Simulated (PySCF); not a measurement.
# C2H9GeNSi: the cost of one run

Computed with PySCF 2.14.0, with density-fitted response routines of our own, on a single molecule in the gas phase. Atoms are numbered from 0 throughout.

## (1) Starting geometry

14 atoms, charge 0, multiplicity 1; geometry from: GFN2-xTB.

Bonds of the start (Å): C0–C1 1.32, C1–Si2 1.89, Si2–N3 1.74, N3–Ge4 1.81, C0–H5 1.08, C0–H6 1.08, C1–H7 1.08, Si2–H8 1.47, Si2–H9 1.47, N3–H10 1.01, Ge4–H11 1.50, Ge4–H12 1.51, Ge4–H13 1.49.

## (2) J couplings: B3LYP/pcSseg-1+pcJ-1

What the job is given:

```
{"job": {"kind": "j", "xc": "B3LYP", "basis": "pcJ-1"}, "charge": 0, "multiplicity": 1}
C     -1.751367    -0.667400     0.788414
C     -1.708657     0.653537     0.721120
Si    -0.431396     1.639805    -0.259624
N      0.739160     0.636504    -1.058680
Ge     2.084408    -0.285425    -0.270875
H     -2.493662    -1.207255     1.357232
H     -1.028483    -1.278086     0.265792
H     -2.458464     1.220058     1.261226
H     -1.097091     2.382924    -1.336889
H      0.319096     2.507150     0.652557
H      0.428099     0.254329    -1.938027
H      2.909890    -0.871692    -1.375613
H      1.607866    -1.390047     0.633817
H      2.879924     0.685152     0.537383
```

With the program's defaults for keys left out, this is: B3LYP/pcJ-1 Ge:pcSseg-1 indirect spin-spin coupling, non-relativistic, gas phase.

Started as:

```sh
> OMP_NUM_THREADS=1 python probes_run.py task.json out
```

This one command runs all jobs of the session in turn.

Q: Estimate the wall time and peak memory of this job on 1 thread of Arm Neoverse V2, shared host.

About 49 s, with a peak of 1 GiB.
